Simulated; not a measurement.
# FGaH4O: two geometries relaxed

Aim: relax the geometries before and after the reaction (ligand exchange), and see whether they are two minima and how far apart in energy. Meant to form: Ga1–F6, H7–O2; to break: Ga1–O2, H7–F6. The start is a guess near the saddle point, from which both ends are pulled out.

All numbers below are computed with an electronic-structure code (RKS B3LYP-D4/def2-SVP).

**1. The starting structure**

Bond lengths: Ga1–O2 2.140 Å, O2–H3 1.010 Å, Ga1–H4 1.570 Å, Ga1–H5 1.570 Å, Ga1–F6 2.000 Å. Angles: Ga1–O2–H3 109.5°, O2–Ga1–H4 120.0°, O2–Ga1–H5 120.0°, O2–Ga1–F6 71.6°, H4–Ga1–H5 120.0°, H4–Ga1–F6 96.8°, H5–Ga1–F6 101.3°.

Structure file:

```xyz
7

Ga    0.0000    0.0000    0.0000
O     0.0000    0.0000    2.1400
H    -0.9095   -0.2814    2.4771
H     1.3596    0.0000   -0.7850
H    -1.3596    0.0000   -0.7850
F     0.0896    1.8959    0.6306
H     0.0595    1.2585    1.7126
```

**2. A restrained relaxation towards end A**

Springs on the bonds that form and break draw the guess towards this end; the thresholds are loose.

The input, input.yaml:

```yaml
crystal:
  periodic: [false, false, false]
  atoms:
    - { symbol: Ga, position_ang: [0.0, 0.0, 0.0] }
    - { symbol: O, position_ang: [0.0, 0.0, 2.14] }
    - { symbol: H, position_ang: [-0.9095, -0.2814, 2.4771] }
    - { symbol: H, position_ang: [1.3596, 0.0, -0.785] }
    - { symbol: H, position_ang: [-1.3596, 0.0, -0.785] }
    - { symbol: F, position_ang: [0.0896, 1.8959, 0.6306] }
    - { symbol: H, position_ang: [0.0595, 1.2585, 1.7126] }
basis:
  gaussian: { orbitals: def2-SVP }
hamiltonian:
  xc: b3lyp
  dispersion: d4
relax:
  f_tol: 0.15
  max_steps: 25
  restrain:
    - { distance: [0, 5], at: 2.9, k: 30.0 }
    - { distance: [6, 1], at: 2.21, k: 30.0 }
    - { distance: [0, 1], at: 1.79, k: 30.0 }
    - { distance: [6, 5], at: 0.92, k: 30.0 }
```

On the command line:

```sh
$ dft run input.yaml --threads 1 --pin off --max-ram 2048MiB --backend cpu --events-out ev --progress --plain --runs-dir out
```

What it wrote, shortened:

```text
Warning: RAYON_NUM_THREADS=1 ignored (pool sized by the plan → 1); use --threads N
[...]
Functional definition: B3LYP
[...]
838 factors; integrals over basis functions are off by at most 3.0e-4 eV
[...]
mean field -57198.30267091 eV, -2101.9988527537 hartree, gradient 6.2e-5 eV, S^2 0.000000; 0 other end points of the search recorded, 0 dependent functions left out
[...]
reference -57198.30289788 eV, -2101.9988610948 hartree; 26, 26 occupied and 54, 54 virtual orbitals, 838 factors
relax step   1: F+E_penalty+E_count = -57198.45086196 eV  Δ(F+E_penalty+E_count) = +0.000e0 eV  max|allowed force component| = 1.599e0 eV/Å  E_restraint = 27.28637424 eV  max|allowed force component, restraints' pulls added| = 2.900e1 eV/Å  Δτ_max = 0.0000 Å  (24 SCF iters, accepted)
[...]
relax step   6: F+E_penalty+E_count = -57198.59966888 eV  Δ(F+E_penalty+E_count) = +4.450e-2 eV  max|allowed force component| = 1.486e0 eV/Å  E_restraint = 0.04354648 eV  max|allowed force component, restraints' pulls added| = 2.761e0 eV/Å  Δτ_max = 0.1951 Å  (30 SCF iters, rejected (line search))
[...]
relax step   7: F+E_penalty+E_count = -57198.67800284 eV  Δ(F+E_penalty+E_count) = -3.384e-2 eV  max|allowed force component| = 4.856e-1 eV/Å  E_restraint = 0.00571087 eV  max|allowed force component, restraints' pulls added| = 1.465e-1 eV/Å  Δτ_max = 0.0974 Å  (28 SCF iters, accepted)
  distance Ga 0 - F 5 = 2.8943 Å
  distance H 6 - O 1 = 2.1997 Å
  distance Ga 0 - O 1 = 1.8017 Å
  distance H 6 - F 5 = 0.9302 Å
838 factors; integrals over basis functions are off by at most 8.4e-4 eV
[...]
mean field -57198.53596028 eV, -2102.0074259802 hartree, gradient 1.9e-5 eV, S^2 0.000000; 1 other end points of the search recorded, 0 dependent functions left out
[...]
reference -57198.53618901 eV, -2102.0074343856 hartree; 26, 26 occupied and 54, 54 virtual orbitals, 838 factors
Total energy: -57198.67823157 eV, -2102.0126543536 hartree
Atom 0 at    -0.062589    -0.248595    -0.015018 Å, force    -0.024733     0.252236    -0.216299 eV/Å
Atom 1 at    -0.023154    -0.298225     1.785606 Å, force    -0.065324     0.284642     0.485600 eV/Å
Atom 2 at    -0.880991    -0.394912     2.226154 Å, force     0.123874    -0.008354    -0.109016 eV/Å
Atom 3 at     1.374871    -0.243684    -0.608396 Å, force     0.015840    -0.011152    -0.052858 eV/Å
Atom 4 at    -1.477234    -0.289041    -0.678894 Å, force    -0.014625    -0.024296    -0.043846 eV/Å
Atom 5 at     0.069829     2.463592     0.986674 Å, force    -0.030865    -0.032118    -0.278165 eV/Å
Atom 6 at     0.238868     1.883864     1.694174 Å, force    -0.004168    -0.460958     0.214584 eV/Å
Dipole moment:    -0.227991    -0.220491     0.126210 e Å
```

Wall time 23 s (1 thread of Arm Neoverse V1, shared host); peak memory 0.14 GiB.

Step by step:

| step | energy from step 1 (eV) | largest force component (eV/Å) |
| --- | --- | --- |
| 1 | 0.0000 | 1.5990 |
| 2 | 0.1121 | 2.4205 |
| 3 | 0.0720 | 1.5099 |
| 4 | 0.0115 | 1.2633 |
| 5 | -0.1933 | 0.5530 |
| 6x | -0.1488 | 1.4855 |
| 7 | -0.2271 | 0.4856 |

Step 1 is the start. 1 step was tried and not accepted (marked x). Energies and forces in the table leave out the springs, which the log lists apart; the run stops on the force with the springs' pull added.

After: Bond lengths: Ga1–O2 1.802 Å, O2–H3 0.969 Å, Ga1–H4 1.555 Å, Ga1–H5 1.563 Å, F6–H7 0.930 Å. Angles: Ga1–O2–H3 116.0°, O2–Ga1–H4 111.2°, O2–Ga1–H5 116.3°, H4–Ga1–H5 132.4°.

Pairs that crossed the distance rule for bonds on the way: came closer F6–H7; moved apart Ga1–F6.

**3. Relaxing end A**

It starts where the restrained run ended.

The input, input.yaml:

```yaml
crystal:
  periodic: [false, false, false]
  atoms:
    - { symbol: Ga, position_ang: [-0.062589, -0.248595, -0.015018] }
    - { symbol: O, position_ang: [-0.023154, -0.298225, 1.785606] }
    - { symbol: H, position_ang: [-0.880991, -0.394912, 2.226154] }
    - { symbol: H, position_ang: [1.374871, -0.243684, -0.608396] }
    - { symbol: H, position_ang: [-1.477234, -0.289041, -0.678894] }
    - { symbol: F, position_ang: [0.069829, 2.463592, 0.986674] }
    - { symbol: H, position_ang: [0.238868, 1.883864, 1.694174] }
basis:
  gaussian: { orbitals: def2-SVP }
hamiltonian:
  xc: b3lyp
  dispersion: d4
relax:
  f_tol: 0.03
  max_steps: 50
output:
  orbitals: {}
```

On the command line:

```sh
$ dft run input.yaml --threads 1 --pin off --max-ram 2048MiB --backend cpu --events-out ev --progress --plain --runs-dir out
```

What it wrote, shortened:

```text
Warning: RAYON_NUM_THREADS=1 ignored (pool sized by the plan → 1); use --threads N
[...]
[... 1 set-up line as earlier in the session ...]
[...]
837 factors; integrals over basis functions are off by at most 4.5e-4 eV
[...]
mean field -57198.53597063 eV, -2102.0074263603 hartree, gradient 6.5e-5 eV, S^2 0.000000; 0 other end points of the search recorded, 0 dependent functions left out
[...]
reference -57198.53619780 eV, -2102.0074347089 hartree; 26, 26 occupied and 54, 54 virtual orbitals, 837 factors
relax step   1: F+E_penalty+E_count = -57198.67801321 eV  Δ(F+E_penalty+E_count) = +0.000e0 eV  max|allowed force component| = 4.856e-1 eV/Å  Δτ_max = 0.0000 Å  (24 SCF iters, accepted)
[...]
relax step   5: F+E_penalty+E_count = -57199.02904360 eV  Δ(F+E_penalty+E_count) = -2.214e-2 eV  max|allowed force component| = 1.895e-1 eV/Å  Δτ_max = 0.0566 Å  (26 SCF iters, accepted)
[...]
mean field -57199.42505321 eV, -2102.0400995426 hartree, gradient 8.4e-5 eV, S^2 0.000000; 1 other end points of the search recorded, 0 dependent functions left out
[...]
reference -57199.42527994 eV, -2102.0401078747 hartree; 26, 26 occupied and 54, 54 virtual orbitals, 839 factors
Total energy: -57199.57483479 eV, -2102.0456039142 hartree
Atom 0 at     0.023911     0.325154    -0.170219 Å, force    -0.008025    -0.020212    -0.025460 eV/Å
Atom 1 at    -0.004292     0.041678     1.969007 Å, force    -0.003204     0.022703    -0.006915 eV/Å
Atom 2 at    -0.858012    -0.236219     2.334452 Å, force     0.006027     0.004628    -0.006585 eV/Å
Atom 3 at     1.427562    -0.189004    -0.619457 Å, force     0.007489    -0.005815    -0.000490 eV/Å
Atom 4 at    -1.419230    -0.134903    -0.579064 Å, force    -0.001260    -0.005055     0.003361 eV/Å
Atom 5 at     0.053334     2.044480     0.411788 Å, force     0.001496     0.018503     0.013141 eV/Å
Atom 6 at     0.016328     1.021814     2.043791 Å, force    -0.002523    -0.014752     0.022950 eV/Å
Dipole moment:    -0.293811    -0.337619     0.467856 e Å
```

It took 55 s on 1 thread of Arm Neoverse V1, shared host; peak memory 0.14 GiB.

Relaxation path:

| step | energy from step 1 (eV) | largest force component (eV/Å) |
| --- | --- | --- |
| 1 | 0.0000 | 0.4856 |
| 2 | -0.1617 | 0.7410 |
| 3 | -0.1851 | 2.9985 |
| 4 | -0.3289 | 0.4736 |
| 5 | -0.3510 | 0.1895 |
| 6 | -0.3614 | 0.2842 |
| 7 | -0.3760 | 0.2571 |
| 8 | -0.4337 | 1.0522 |
| 9x | -0.4106 | 4.5836 |
| 10 | -0.5830 | 1.0500 |
| 11 | -0.7372 | 0.8902 |
| 12 | -0.7588 | 2.8382 |
| 13 | -0.8348 | 0.7603 |
| 14x | -0.7637 | 3.1045 |
| 15 | -0.8862 | 0.4312 |
| 16 | -0.8935 | 0.1379 |
| 17 | -0.8961 | 0.1201 |
| 18 | -0.8966 | 0.0255 |

Step 1 is the start. 2 steps were tried and not accepted (marked x).

After: Bond lengths: Ga1–O2 2.158 Å, O2–H3 0.969 Å, Ga1–H4 1.561 Å, Ga1–H5 1.569 Å, Ga1–F6 1.815 Å, O2–H7 0.983 Å. Angles: Ga1–O2–H3 115.0°, Ga1–O2–H7 86.8°, H3–O2–H7 106.0°, O2–Ga1–H4 104.7°, O2–Ga1–H5 102.0°, O2–Ga1–F6 78.9°, H4–Ga1–H5 131.0°, H4–Ga1–F6 112.9°, H5–Ga1–F6 112.1°.

Pairs that crossed the distance rule for bonds on the way: came closer Ga1–F6, O2–H7; moved apart F6–H7.

**4. A restrained relaxation towards end B**

Springs on the bonds that form and break draw the guess towards this end; the thresholds are loose.

The input, input.yaml:

```yaml
crystal:
  periodic: [false, false, false]
  atoms:
    - { symbol: Ga, position_ang: [0.0, 0.0, 0.0] }
    - { symbol: O, position_ang: [0.0, 0.0, 2.14] }
    - { symbol: H, position_ang: [-0.9095, -0.2814, 2.4771] }
    - { symbol: H, position_ang: [1.3596, 0.0, -0.785] }
    - { symbol: H, position_ang: [-1.3596, 0.0, -0.785] }
    - { symbol: F, position_ang: [0.0896, 1.8959, 0.6306] }
    - { symbol: H, position_ang: [0.0595, 1.2585, 1.7126] }
basis:
  gaussian: { orbitals: def2-SVP }
hamiltonian:
  xc: b3lyp
  dispersion: d4
relax:
  f_tol: 0.15
  max_steps: 25
  restrain:
    - { distance: [0, 5], at: 1.7, k: 30.0 }
    - { distance: [6, 1], at: 1.01, k: 30.0 }
    - { distance: [0, 1], at: 2.99, k: 30.0 }
    - { distance: [6, 5], at: 2.12, k: 30.0 }
output:
  orbitals: {}
```

On the command line:

```sh
$ dft run input.yaml --threads 1 --pin off --max-ram 2048MiB --backend cpu --events-out ev --progress --plain --runs-dir out
```

What it wrote:

```text
Warning: RAYON_NUM_THREADS=1 ignored (pool sized by the plan → 1); use --threads N
The last accepted step is kept in <dir> (removed where the run ends without a failure and the disk answers)
Engine: dft, aarch64-unknown-linux-gnu
[... 1 set-up line as earlier in the session ...]
  parameter a0 = 0.2
  parameter ax = 0.72
  parameter ac = 0.81
  exchange = (1 - a0 - ax)*slater_x + ax*b88_x + a0*exact_x
  correlation = (1 - ac)*vwn_rpa_c + ac*lyp_c
838 factors; integrals over basis functions are off by at most 3.0e-4 eV
mean field evaluation 1: about -57192.9996 eV, gradient 5.7e1 eV
mean field evaluation 2: about -57177.8769 eV, gradient 1.1e2 eV
mean field evaluation 4: about -57198.2212 eV, gradient 7.1e0 eV
mean field evaluation 8: about -57198.3027 eV, gradient 7.1e-2 eV
mean field -57198.30267091 eV, -2101.9988527537 hartree, gradient 6.2e-5 eV, S^2 0.000000; 0 other end points of the search recorded, 0 dependent functions left out
the calculation of the forces begins
reference -57198.30289788 eV, -2101.9988610948 hartree; 26, 26 occupied and 54, 54 virtual orbitals, 838 factors
relax step   1: F+E_penalty+E_count = -57198.45086196 eV  Δ(F+E_penalty+E_count) = +0.000e0 eV  max|allowed force component| = 1.599e0 eV/Å  E_restraint = 24.92145917 eV  max|allowed force component, restraints' pulls added| = 2.499e1 eV/Å  Δτ_max = 0.0000 Å  (24 SCF iters, accepted)
  distance Ga 0 - F 5 = 2.0000 Å
  distance H 6 - O 1 = 1.3304 Å
  distance Ga 0 - O 1 = 2.1400 Å
  distance H 6 - F 5 = 1.2561 Å
these checks for a lower state are left out or cut short: starts, cluster_reference, orbital_swaps, neighbouring_geometries, increment
838 factors; integrals over basis functions are off by at most 7.1e-4 eV
mean field evaluation 16: about -57198.3310 eV, gradient 1.1e0 eV
mean field -57198.34380944 eV, -2102.0003645671 hartree, gradient 6.6e-6 eV, S^2 0.000000; 0 other end points of the search recorded, 0 dependent functions left out
the calculation of the forces begins
reference -57198.34403627 eV, -2102.0003729029 hartree; 26, 26 occupied and 54, 54 virtual orbitals, 838 factors
relax step   2: F+E_penalty+E_count = -57198.48874457 eV  Δ(F+E_penalty+E_count) = -3.788e-2 eV  max|allowed force component| = 2.915e0 eV/Å  E_restraint = 9.68482943 eV  max|allowed force component, restraints' pulls added| = 1.766e1 eV/Å  Δτ_max = 0.1936 Å  (33 SCF iters, accepted)
  distance Ga 0 - F 5 = 1.9060 Å
  distance H 6 - O 1 = 1.1677 Å
  distance Ga 0 - O 1 = 2.4735 Å
  distance H 6 - F 5 = 1.5618 Å
these checks for a lower state are left out or cut short: starts, cluster_reference, orbital_swaps, neighbouring_geometries, increment
838 factors; integrals over basis functions are off by at most 1.0e-3 eV
mean field -57198.74145206 eV, -2102.0149776639 hartree, gradient 7.5e-6 eV, S^2 0.000000; 0 other end points of the search recorded, 0 dependent functions left out
the calculation of the forces begins
reference -57198.74167986 eV, -2102.0149860352 hartree; 26, 26 occupied and 54, 54 virtual orbitals, 838 factors
relax step   3: F+E_penalty+E_count = -57198.88231930 eV  Δ(F+E_penalty+E_count) = -3.936e-1 eV  max|allowed force component| = 1.387e0 eV/Å  E_restraint = 2.27055296 eV  max|allowed force component, restraints' pulls added| = 7.249e0 eV/Å  Δτ_max = 0.1948 Å  (33 SCF iters, accepted)
  distance Ga 0 - F 5 = 1.8140 Å
  distance H 6 - O 1 = 1.0159 Å
  distance Ga 0 - O 1 = 2.7087 Å
  distance H 6 - F 5 = 1.8767 Å
these checks for a lower state are left out or cut short: starts, cluster_reference, orbital_swaps, neighbouring_geometries, increment
838 factors; integrals over basis functions are off by at most 1.1e-3 eV
mean field evaluation 32: about -57198.9014 eV, gradient 2.6e-1 eV
mean field -57198.90842497 eV, -2102.0211138050 hartree, gradient 1.1e-5 eV, S^2 0.000000; 0 other end points of the search recorded, 0 dependent functions left out
the calculation of the forces begins
reference -57198.90865471 eV, -2102.0211222478 hartree; 26, 26 occupied and 54, 54 virtual orbitals, 838 factors
relax step   4: F+E_penalty+E_count = -57199.04466489 eV  Δ(F+E_penalty+E_count) = -1.623e-1 eV  max|allowed force component| = 1.236e0 eV/Å  E_restraint = 0.09651354 eV  max|allowed force component, restraints' pulls added| = 1.877e0 eV/Å  Δτ_max = 0.1991 Å  (29 SCF iters, accepted)
  distance Ga 0 - F 5 = 1.7394 Å
  distance H 6 - O 1 = 0.9673 Å
  distance Ga 0 - O 1 = 2.9405 Å
  distance H 6 - F 5 = 2.0953 Å
these checks for a lower state are left out or cut short: starts, cluster_reference, orbital_swaps, neighbouring_geometries, increment
838 factors; integrals over basis functions are off by at most 1.1e-3 eV
mean field -57198.94987679 eV, -2102.0226371312 hartree, gradient 6.0e-6 eV, S^2 0.000000; 0 other end points of the search recorded, 0 dependent functions left out
the calculation of the forces begins
reference -57198.95011194 eV, -2102.0226457728 hartree; 26, 26 occupied and 54, 54 virtual orbitals, 838 factors
relax step   5: F+E_penalty+E_count = -57199.08513205 eV  Δ(F+E_penalty+E_count) = -4.047e-2 eV  max|allowed force component| = 1.366e0 eV/Å  E_restraint = 0.05616211 eV  max|allowed force component, restraints' pulls added| = 1.354e0 eV/Å  Δτ_max = 0.2000 Å  (33 SCF iters, accepted)
  distance Ga 0 - F 5 = 1.7497 Å
  distance H 6 - O 1 = 0.9920 Å
  distance Ga 0 - O 1 = 2.9623 Å
  distance H 6 - F 5 = 2.1066 Å
these checks for a lower state are left out or cut short: starts, cluster_reference, orbital_swaps, neighbouring_geometries, increment
838 factors; integrals over basis functions are off by at most 1.0e-3 eV
mean field -57198.89816403 eV, -2102.0207367225 hartree, gradient 1.1e-5 eV, S^2 0.000000; 0 other end points of the search recorded, 0 dependent functions left out
the calculation of the forces begins
reference -57198.89839768 eV, -2102.0207453090 hartree; 26, 26 occupied and 54, 54 virtual orbitals, 838 factors
relax step   6: F+E_penalty+E_count = -57199.03172956 eV  Δ(F+E_penalty+E_count) = +5.340e-2 eV  max|allowed force component| = 1.820e0 eV/Å  E_restraint = 0.04546704 eV  max|allowed force component, restraints' pulls added| = 2.038e0 eV/Å  Δτ_max = 0.1942 Å  (28 SCF iters, rejected (line search))
  distance Ga 0 - F 5 = 1.7508 Å
  distance H 6 - O 1 = 1.0194 Å
  distance Ga 0 - O 1 = 2.9800 Å
  distance H 6 - F 5 = 2.1361 Å
these checks for a lower state are left out or cut short: starts, cluster_reference, orbital_swaps, neighbouring_geometries, increment
838 factors; integrals over basis functions are off by at most 1.1e-3 eV
mean field -57198.98281731 eV, -2102.0238476732 hartree, gradient 8.9e-5 eV, S^2 0.000000; 0 other end points of the search recorded, 0 dependent functions left out
the calculation of the forces begins
reference -57198.98305184 eV, -2102.0238562920 hartree; 26, 26 occupied and 54, 54 virtual orbitals, 838 factors
relax step   7: F+E_penalty+E_count = -57199.11739930 eV  Δ(F+E_penalty+E_count) = -3.227e-2 eV  max|allowed force component| = 1.103e0 eV/Å  E_restraint = 0.04144144 eV  max|allowed force component, restraints' pulls added| = 6.128e-1 eV/Å  Δτ_max = 0.0969 Å  (25 SCF iters, accepted)
  distance Ga 0 - F 5 = 1.7436 Å
  distance H 6 - O 1 = 0.9900 Å
  distance Ga 0 - O 1 = 2.9697 Å
  distance H 6 - F 5 = 2.1132 Å
these checks for a lower state are left out or cut short: starts, cluster_reference, orbital_swaps, neighbouring_geometries, increment
838 factors; integrals over basis functions are off by at most 1.0e-3 eV
mean field -57198.98712376 eV, -2102.0240059321 hartree, gradient 9.0e-5 eV, S^2 0.000000; 0 other end points of the search recorded, 0 dependent functions left out
the calculation of the forces begins
reference -57198.98735758 eV, -2102.0240145249 hartree; 26, 26 occupied and 54, 54 virtual orbitals, 838 factors
relax step   8: F+E_penalty+E_count = -57199.12143983 eV  Δ(F+E_penalty+E_count) = -4.041e-3 eV  max|allowed force component| = 1.145e0 eV/Å  E_restraint = 0.03575344 eV  max|allowed force component, restraints' pulls added| = 3.402e-2 eV/Å  Δτ_max = 0.0881 Å  (25 SCF iters, accepted)
  distance Ga 0 - F 5 = 1.7404 Å
  distance H 6 - O 1 = 0.9877 Å
  distance Ga 0 - O 1 = 2.9741 Å
  distance H 6 - F 5 = 2.1189 Å
838 factors; integrals over basis functions are off by at most 1.0e-3 eV
mean field evaluation 64: about -57198.9871 eV, gradient 9.0e-5 eV
mean field -57198.98712376 eV, -2102.0240059321 hartree, gradient 9.0e-5 eV, S^2 0.000000; 1 other end points of the search recorded, 0 dependent functions left out
the calculation of the forces begins
reference -57198.98735758 eV, -2102.0240145249 hartree; 26, 26 occupied and 54, 54 virtual orbitals, 838 factors
Total energy: -57199.12167365 eV, -2102.0289505496 hartree
Atom 0 at     0.044839     0.388525    -0.521730 Å, force     0.006978    -1.145170    -0.130487 eV/Å
Atom 1 at    -0.022081    -0.012296     2.424478 Å, force     0.089990     0.720432    -0.617529 eV/Å
Atom 2 at    -0.938593    -0.120989     2.715594 Å, force    -0.008849     0.020195    -0.017141 eV/Å
Atom 3 at     1.474139    -0.118010    -0.888375 Å, force    -0.005721     0.006093    -0.001204 eV/Å
Atom 4 at    -1.386482    -0.123374    -0.882302 Å, force    -0.009049    -0.011196    -0.000341 eV/Å
Atom 5 at     0.023128     1.908229     0.326203 Å, force    -0.001092     1.064404     0.638465 eV/Å
Atom 6 at     0.044650     0.950915     2.216431 Å, force    -0.072256    -0.654758     0.128237 eV/Å
Dipole moment:    -0.275445    -0.121023    -0.029839 e Å
```

Run time: 26 s. Hardware: 1 thread of Arm Neoverse V1, shared host; peak memory 0.14 GiB.

The steps of the relaxation:

| step | energy from step 1 (eV) | largest force component (eV/Å) |
| --- | --- | --- |
| 1 | 0.0000 | 1.5990 |
| 2 | -0.0379 | 2.9147 |
| 3 | -0.4315 | 1.3874 |
| 4 | -0.5938 | 1.2360 |
| 5 | -0.6343 | 1.3660 |
| 6x | -0.5809 | 1.8201 |
| 7 | -0.6665 | 1.1034 |
| 8 | -0.6706 | 1.1452 |

Step 1 is the start. 1 step was tried and not accepted (marked x). Energies and forces in the table leave out the springs, which the log lists apart; the run stops on the force with the springs' pull added.

After: Bond lengths: O2–H3 0.968 Å, Ga1–H4 1.560 Å, Ga1–H5 1.562 Å, Ga1–F6 1.740 Å, O2–H7 0.988 Å. Angles: H3–O2–H7 103.7°, H4–Ga1–H5 132.7°, H4–Ga1–F6 114.2°, H5–Ga1–F6 112.8°.

Pairs that crossed the distance rule for bonds on the way: came closer O2–H7; moved apart Ga1–O2.

(Part 1 of 2 ends here.)
